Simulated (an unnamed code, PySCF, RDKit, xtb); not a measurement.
# C9H6N2: ranking a sample of isomers, part 2 of 2

Which of a sample of isomers of C9H6N2 is the most stable in the gas at 298.15 K, and what are its properties? The sample is small against all isomers, and the most stable one of this formula need not be in it. One structure proposed beforehand is put among the starts (marked given), to see whether the search confirms or beats it.

xtb, the unnamed code and PySCF; isolated molecules.

## (10) c373a at PBE0-D4/def2-TZVP

input.yaml reads:

```yaml
crystal:
  periodic: [false, false, false]
  atoms:
    - {symbol: C, position_ang: [-0.062666, 2.313972, -0.044083]}
    - {symbol: C, position_ang: [-0.249855, 0.007316, -0.002479]}
    - {symbol: C, position_ang: [1.164289, -0.190516, 0.029900]}
    - {symbol: C, position_ang: [2.374228, -0.310003, 0.055909]}
    - {symbol: C, position_ang: [3.814467, -0.479042, 0.085599]}
    - {symbol: C, position_ang: [-1.101503, -1.060519, -0.000936]}
    - {symbol: C, position_ang: [-2.500479, -0.934656, -0.032273]}
    - {symbol: C, position_ang: [-3.721516, -0.902519, -0.058670]}
    - {symbol: C, position_ang: [-5.090110, -0.846471, -0.089030]}
    - {symbol: "N", position_ang: [-0.810454, 1.287230, -0.036995]}
    - {symbol: "N", position_ang: [-6.253614, -0.804048, -0.114862]}
    - {symbol: H, position_ang: [1.041464, 2.267361, -0.024487]}
    - {symbol: H, position_ang: [-0.534815, 3.304525, -0.071307]}
    - {symbol: H, position_ang: [4.320704, 0.468913, 0.323369]}
    - {symbol: H, position_ang: [4.188872, -0.828317, -0.889615]}
    - {symbol: H, position_ang: [4.107145, -1.221316, 0.844413]}
    - {symbol: H, position_ang: [-0.686157, -2.071892, 0.025527]}
basis:
  gaussian:
    orbitals: def2-TZVP
hamiltonian:
  xc: {name: PBE0}
  dispersion: d4
```

On the command line:

```sh
$ dft run input.yaml --threads 8 --pin off --max-ram 20880MiB --events-out events.jsonl --progress --plain --runs-dir runs
```

What it wrote (excerpt; [...] marks lines left out):

```text
Warning: RAYON_NUM_THREADS=8 ignored (pool sized by the plan → 8); use --threads N
Functional definition: PBE0
  name "PBE0"
  parameter a = 0.25
  parameter kappa = 0.804
  parameter beta = 0.06672455060314922
  exchange = (1 - a)*pbe_x(kappa = kappa, mu = beta*pi^2/3) + a*exact_x
  correlation = pbe_c(beta = beta)
2194 factors; their error is unknown
mean field evaluation 1: about -12383.2898 eV, gradient 7.3e1 eV
mean field evaluation 2: about -12382.3644 eV, gradient 7.5e1 eV
mean field evaluation 4: about -12394.8417 eV, gradient 5.9e0 eV
mean field evaluation 8: about -12394.9094 eV, gradient 4.0e-1 eV
mean field evaluation 16: about -12394.9287 eV, gradient 1.1e-3 eV
mean field -12394.92869331 eV, -455.5052278949 hartree, gradient 6.9e-5 eV, S^2 0.000000; 0 other end points of the search recorded, 0 dependent functions left out
reference -12394.92873545 eV, -455.5052294434 hartree; 37, 37 occupied and 340, 340 virtual orbitals, 2194 factors
Total energy: -12395.29584476 eV, -455.5187204618 hartree
```

It took 2.2 s on 8 threads of Intel Xeon 6975P-C (Granite Rapids), shared host; peak memory 1.1 GiB.

## (11) The ranking

Energies in kcal/mol from c631a; G adds the thermal terms to the PBE0-D4/def2-TZVP energy. The columns left of the relaxed level are at the tight-binding geometries.

```tsv
label	SMILES	spin	GFN2-xTB	HF/STO-3G	r2SCAN-D4/def2-SVP	PBE0-D3(BJ)/def2-SVP	PBE0-D4/def2-TZVP	G	share at equilibrium
c631a	N#Cc1cc2ccccn2c1	singlet	0.0	0.0	0.0	0.0	0.0	0.0	49.7 %
c708a	N#Cc1cccc2c1CN=C2	singlet	12.8	-11.3	3.4	3.1	0.8	0.3	31.3 %
c215a	N#Cc1ccn2cccc2c1	singlet	0.5	2.3	0.6	0.9	0.7	0.7	16.1 %
c414a	N#Cc1cccn2cccc12	singlet	1.3	3.1	1.7	1.9	1.7	1.7	2.8 %
c373a	C=N/C(C#CC)=C\C#CC#N	singlet	109.8	126.4	109.8	114.0	107.9	98.0	< 0.1 %
```

Lowest found: c631a, `N#Cc1cc2ccccn2c1`, a singlet. Some bond lengths: C1–C2 1.422 Å, C2–C3 1.416 Å, C3–C4 1.389 Å, C4–C5 1.418 Å, C5–C6 1.368 Å, C6–C7 1.427 Å, C7–C8 1.361 Å, C2–C9 1.393 Å, C1–N10 1.160 Å, C4–N11 1.407 Å, C8–N11 1.374 Å, C9–N11 1.361 Å, C3–H12 1.086 Å, C5–H13 1.091 Å, C6–H14 1.091 Å, C7–H15 1.091 Å. Some angles: C1–C2–C3 126.5°, C1–C2–C9 124.9°, C3–C2–C9 108.6°, C2–C1–N10 179.9°, C2–C3–C4 106.8°, C3–C4–C5 134.4°, C3–C4–N11 107.5°, C5–C4–N11 118.2°, C4–C5–C6 120.1°, C5–C6–C7 119.8°.

```xyz
17

C    -0.3164    0.8373   -2.2704
C    -0.3826    0.1600   -1.0217
C     0.5710   -0.7517   -0.5063
C     0.1023   -1.1648    0.7345
C     0.5838   -2.0500    1.7316
C    -0.1350   -2.2479    2.8788
C    -1.3710   -1.5612    3.0695
C    -1.8399   -0.7101    2.1172
C    -1.4155    0.2920   -0.0959
N    -0.2599    1.3885   -3.2894
N    -1.1208   -0.5088    0.9639
H     1.4927   -1.0694   -0.9857
H     1.5323   -2.5601    1.5560
H     0.2304   -2.9279    3.6501
H    -1.9553   -1.7086    3.9785
H    -2.7754   -0.1562    2.2021
H    -2.3193    0.8939   -0.1294
```

## (12) Density, orbitals and dipole (PBE0/def2-SVPD)

input.yaml reads:

```yaml
crystal:
  periodic: [false, false, false]
  atoms:
    - {symbol: C, position_ang: [-0.316383, 0.837324, -2.270355]}
    - {symbol: C, position_ang: [-0.382589, 0.159994, -1.021691]}
    - {symbol: C, position_ang: [0.571045, -0.751693, -0.506333]}
    - {symbol: C, position_ang: [0.102273, -1.164843, 0.734483]}
    - {symbol: C, position_ang: [0.583846, -2.049960, 1.731628]}
    - {symbol: C, position_ang: [-0.134953, -2.247882, 2.878769]}
    - {symbol: C, position_ang: [-1.370967, -1.561199, 3.069477]}
    - {symbol: C, position_ang: [-1.839912, -0.710122, 2.117220]}
    - {symbol: C, position_ang: [-1.415470, 0.291955, -0.095876]}
    - {symbol: "N", position_ang: [-0.259867, 1.388541, -3.289358]}
    - {symbol: "N", position_ang: [-1.120817, -0.508803, 0.963894]}
    - {symbol: H, position_ang: [1.492671, -1.069355, -0.985699]}
    - {symbol: H, position_ang: [1.532324, -2.560051, 1.556002]}
    - {symbol: H, position_ang: [0.230427, -2.927883, 3.650059]}
    - {symbol: H, position_ang: [-1.955271, -1.708555, 3.978480]}
    - {symbol: H, position_ang: [-2.775430, -0.156184, 2.202131]}
    - {symbol: H, position_ang: [-2.319304, 0.893886, -0.129445]}
basis:
  gaussian:
    orbitals: def2-SVPD
hamiltonian:
  xc: pbe0
output: {forces: true, orbitals: {seedname: orbitals}}
```

On the command line:

```sh
$ dft run input.yaml --threads 8 --pin off --max-ram 20880MiB --events-out events.jsonl --progress --plain --runs-dir runs
```

What it wrote (excerpt; [...] marks lines left out):

```text
Warning: RAYON_NUM_THREADS=8 ignored (pool sized by the plan → 8); use --threads N
[... 2 set-up lines as earlier in the session ...]
[...]
2255 factors; their error is unknown
[...]
mean field -12386.82573614 eV, -455.2074497111 hartree, gradient 1.8e-5 eV, S^2 0.000000; 0 other end points of the search recorded, 0 dependent functions left out
[...]
reference -12386.82577634 eV, -455.2074511885 hartree; 37, 37 occupied and 231, 231 virtual orbitals, 2255 factors
Total energy: -12386.82577634 eV, -455.2074511885 hartree
Atom 0 at    -0.316383     0.837324    -2.270355 Å, force    -0.000631     0.063634    -0.109842 eV/Å
Atom 1 at    -0.382589     0.159994    -1.021691 Å, force    -0.011191    -0.022761     0.052204 eV/Å
Atom 2 at     0.571045    -0.751693    -0.506333 Å, force     0.001835     0.005084    -0.011118 eV/Å
Atom 3 at     0.102273    -1.164843     0.734483 Å, force    -0.042763     0.025812     0.003343 eV/Å
[...]
Atom 7 at    -1.839912    -0.710122     2.117220 Å, force    -0.034393     0.031940    -0.017220 eV/Å
Atom 8 at    -1.415470     0.291955    -0.095876 Å, force    -0.018552     0.006446     0.010284 eV/Å
Atom 9 at    -0.259867     1.388541    -3.289358 Å, force    -0.001403    -0.052038     0.091639 eV/Å
Atom 10 at    -1.120817    -0.508803     0.963894 Å, force     0.042423    -0.021932    -0.009855 eV/Å
Atom 11 at     1.492671    -1.069355    -0.985699 Å, force    -0.034018     0.011538     0.018146 eV/Å
Atom 12 at     1.532324    -2.560051     1.556002 Å, force    -0.037582     0.016777     0.013082 eV/Å
Atom 13 at     0.230427    -2.927883     3.650059 Å, force    -0.007409     0.023780    -0.033147 eV/Å
Atom 14 at    -1.955271    -1.708555     3.978480 Å, force     0.022019     0.013867    -0.048681 eV/Å
Atom 15 at    -2.775430    -0.156184     2.202131 Å, force     0.059138    -0.037907    -0.000177 eV/Å
Atom 16 at    -2.319304     0.893886    -0.129445 Å, force     0.052681    -0.034840     0.001431 eV/Å
Dipole moment:    -0.234301    -0.514138     1.153698 e Å
```

It took 3.3 s on 8 threads of Intel Xeon 6975P-C (Granite Rapids), shared host; peak memory 1.2 GiB.

## (13) Electronic excitations (TD-PBE0/def2-SVPD)

An in-house driver calls PySCF's response routines at TD-PBE0/def2-SVPD; it has no typed input.

What it wrote:

```text
coarse grid: 15624 points
cycle   1  E = -455.0720842647  dE =  2.142e+00  |g| = 5.200e-01  |ddm| = 1.532e+01
cycle   2  E = -454.8845159418  dE =  1.876e-01  |g| = 1.042e+00  |ddm| = 3.608e+00
cycle   3  E = -455.1402394403  dE = -2.557e-01  |g| = 1.455e-01  |ddm| = 1.827e+00
cycle   4  E = -455.1442459050  dE = -4.006e-03  |g| = 7.809e-02  |ddm| = 5.048e-01
cycle   5  E = -455.1454526646  dE = -1.207e-03  |g| = 3.147e-02  |ddm| = 1.845e-01
cycle   6  E = -455.1456983512  dE = -2.457e-04  |g| = 5.452e-03  |ddm| = 1.099e-01
cycle   7  E = -455.1457053394  dE = -6.988e-06  |g| = 1.971e-03  |ddm| = 1.822e-02
final grid: 155088 points
cycle   8  E = -455.2074631268  dE = -3.606e-05  |g| = 6.858e-03  |ddm| = 2.227e-01
cycle   9  E = -455.2074550924  dE =  8.034e-06  |g| = 9.111e-03  |ddm| = 5.722e-02
cycle  10  E = -455.2074744886  dE = -1.940e-05  |g| = 2.299e-03  |ddm| = 2.474e-02
cycle  11  E = -455.2074757624  dE = -1.274e-06  |g| = 5.122e-04  |ddm| = 6.243e-03
cycle  12  E = -455.2074758144  dE = -5.198e-08  |g| = 2.148e-04  |ddm| = 1.419e-03
cycle  13  E = -455.2074758246  dE = -1.020e-08  |g| = 6.832e-05  |ddm| = 6.149e-04
cycle  14  E = -455.2074758256  dE = -1.063e-09  |g| = 2.282e-05  |ddm| = 2.127e-04
cycle  15  E = -455.2074758258  dE = -1.274e-10  |g| = 5.722e-06  |ddm| = 1.040e-04
converged SCF energy = -455.2074758258

Static polarisability (au): isotropic 121.622, principal 62.017 109.896 192.953

Singlet excitations
state   eV       nm        f      main configurations
  1   3.7856    327.5   0.04515   H->L 0.95
  2   4.6375    267.4   0.00242   H->L+1 0.55, H-1->L 0.42
  3   5.3232    232.9   0.30826   H->L+2 0.35, H-1->L 0.33, H->L+1 0.28
  4   5.6415    219.8   0.00003   H->L+3 0.98
  5   5.7964    213.9   0.40350   H->L+2 0.39, H-1->L+1 0.23, H-1->L 0.17
  6   6.1218    202.5   0.64622   H-1->L+1 0.66, H->L+2 0.19
  7   6.1470    201.7   0.00086   H->L+4 0.95
  8   6.2488    198.4   0.00055   H->L+5 0.93

Triplet excitations (Tamm-Dancoff, eV): 2.7262 3.5521 4.0100
```

The roots found:

```tsv
excited state	energy (eV)	strength
1	3.786	0.0452
2	4.638	0.0024
3	5.323	0.3083
4	5.641	0.0000
5	5.796	0.4035
6	6.122	0.6462
7	6.147	0.0009
8	6.249	0.0006
```

## (14) NMR shieldings (GIAO PBE0/pcSseg-1)

An in-house driver calls PySCF's response routines at GIAO PBE0/pcSseg-1; it has no typed input.

What it wrote:

```text
coarse grid: 15624 points
cycle   1  E = -455.3197872047  dE =  2.248e+00  |g| = 5.344e-01  |ddm| = 4.396e+00
cycle   2  E = -455.1307634240  dE =  1.890e-01  |g| = 1.062e+00  |ddm| = 1.663e+00
cycle   3  E = -455.3904730936  dE = -2.597e-01  |g| = 1.498e-01  |ddm| = 1.112e+00
cycle   4  E = -455.3946070225  dE = -4.134e-03  |g| = 8.036e-02  |ddm| = 1.889e-01
cycle   5  E = -455.3958828309  dE = -1.276e-03  |g| = 3.069e-02  |ddm| = 9.137e-02
cycle   6  E = -455.3961069138  dE = -2.241e-04  |g| = 5.838e-03  |ddm| = 3.343e-02
cycle   7  E = -455.3961146170  dE = -7.703e-06  |g| = 2.164e-03  |ddm| = 7.092e-03
final grid: 155088 points
cycle   8  E = -455.4590561363  dE = -3.738e-05  |g| = 7.163e-03  |ddm| = 5.159e-02
cycle   9  E = -455.4590482385  dE =  7.898e-06  |g| = 9.355e-03  |ddm| = 1.746e-02
cycle  10  E = -455.4590679426  dE = -1.970e-05  |g| = 2.483e-03  |ddm| = 9.936e-03
cycle  11  E = -455.4590693957  dE = -1.453e-06  |g| = 5.311e-04  |ddm| = 2.460e-03
cycle  12  E = -455.4590694490  dE = -5.328e-08  |g| = 2.280e-04  |ddm| = 6.533e-04
cycle  13  E = -455.4590694605  dE = -1.148e-08  |g| = 7.034e-05  |ddm| = 2.452e-04
cycle  14  E = -455.4590694616  dE = -1.116e-09  |g| = 2.191e-05  |ddm| = 7.819e-05
cycle  15  E = -455.4590694617  dE = -1.108e-10  |g| = 6.180e-06  |ddm| = 2.625e-05
converged SCF energy = -455.4590694617

GIAO shielding tensors (ppm)
atom      isotropic    diamagn.    paramagn.     s11        s22        s33       span
  0 C       63.617     257.210    -193.593    -55.435    -47.397    293.683    349.118
  1 C       78.667     259.731    -181.064      3.478     74.304    158.218    154.739
  2 C       74.903     249.497    -174.594     10.558     59.449    154.702    144.144
  3 C       47.846     253.865    -206.019    -35.042     40.261    138.319    173.361
  4 C       58.266     250.984    -192.718    -45.161     52.455    167.504    212.664
  5 C       60.562     251.281    -190.719    -43.732     48.826    176.592    220.324
  6 C       65.781     256.133    -190.352    -39.345     62.890    173.798    213.143
  7 C       55.259     245.497    -190.238    -34.430     61.601    138.608    173.038
  8 C       63.490     248.884    -185.393     -2.266     64.777    127.959    130.225
  9 N      -56.518     341.503    -398.021   -226.185   -179.212    235.843    462.029
 10 N       41.446     336.534    -295.088    -47.809    -21.719    193.865    241.674
 11 H       24.354      32.507      -8.153     20.052     25.746     27.264      7.212
 12 H       23.775      29.969      -6.194     19.403     24.378     27.543      8.140
 13 H       24.395      27.369      -2.974     20.855     25.437     26.894      6.039
 14 H       24.546      26.958      -2.412     21.036     25.730     26.871      5.836
 15 H       23.423      28.352      -4.930     17.908     24.665     27.695      9.786
 16 H       23.713      31.624      -7.910     18.990     25.151     26.998      8.008
```

Isotropic shieldings, averaged over atoms that the bond graph makes equivalent (absolute, not shifts):

```tsv
atoms	shielding (ppm)
C1	63.6
C2	78.7
C3	74.9
C4	47.8
C5	58.3
C6	60.6
C7	65.8
C8	55.3
C9	63.5
N10	-56.5
N11	41.4
H12	24.35
H13	23.77
H14	24.40
H15	24.55
H16	23.42
H17	23.71
```

## (15) Results

What follows sums up all 2 parts.

| quantity | value |
| --- | --- |
| lowest structure found | N#Cc1cc2ccccn2c1, singlet |
| next finalist | N#Cc1cccc2c1CN=C2, singlet, 0.3 kcal/mol higher in G |
| share at equilibrium, among the finalists | 49.7 % |
| funnel | 113 starts, 105 minima at GFN2-xTB, 15 screening runs, 7 relaxed, 5 ranked |
| dipole moment (PBE0/def2-SVPD) | 6.17 D |
| HOMO energy (PBE0/def2-SVPD) | -6.25 eV |
| LUMO energy (PBE0/def2-SVPD) | -1.58 eV |
| HOMO–LUMO gap (PBE0/def2-SVPD) | 4.67 eV |
| lowest excitation (TD-PBE0/def2-SVPD) | 3.79 eV (f = 0.045) |
| strongest of the states computed, same level | 6.12 eV (f = 0.646) |
| lowest triplet excitation, same level, Tamm-Dancoff | 2.73 eV |

**Reading.** `N#Cc1cc2ccccn2c1` comes out lowest. Its margin of 0.3 kcal/mol is inside the likely error of PBE0-D4/def2-TZVP with harmonic terms (about 3 kcal/mol), so the order of the first two is not settled. GFN2-xTB, r2SCAN-D4/def2-SVP and PBE0-D3(BJ)/def2-SVP already put its bonding pattern lowest among the structures in one piece; HF/STO-3G favours the singlet N#Cc1ccc2c(c1)CN=C2 (c140a, not a finalist). The search beats the structure proposed beforehand. Lowest found is not proven lowest: the search is finite, and each finalist counts with one conformer. Patterns outside the rules of the enumeration were met only by chance. The lowest isomer need not be the one that is made and kept in a bottle, which depends on barriers.
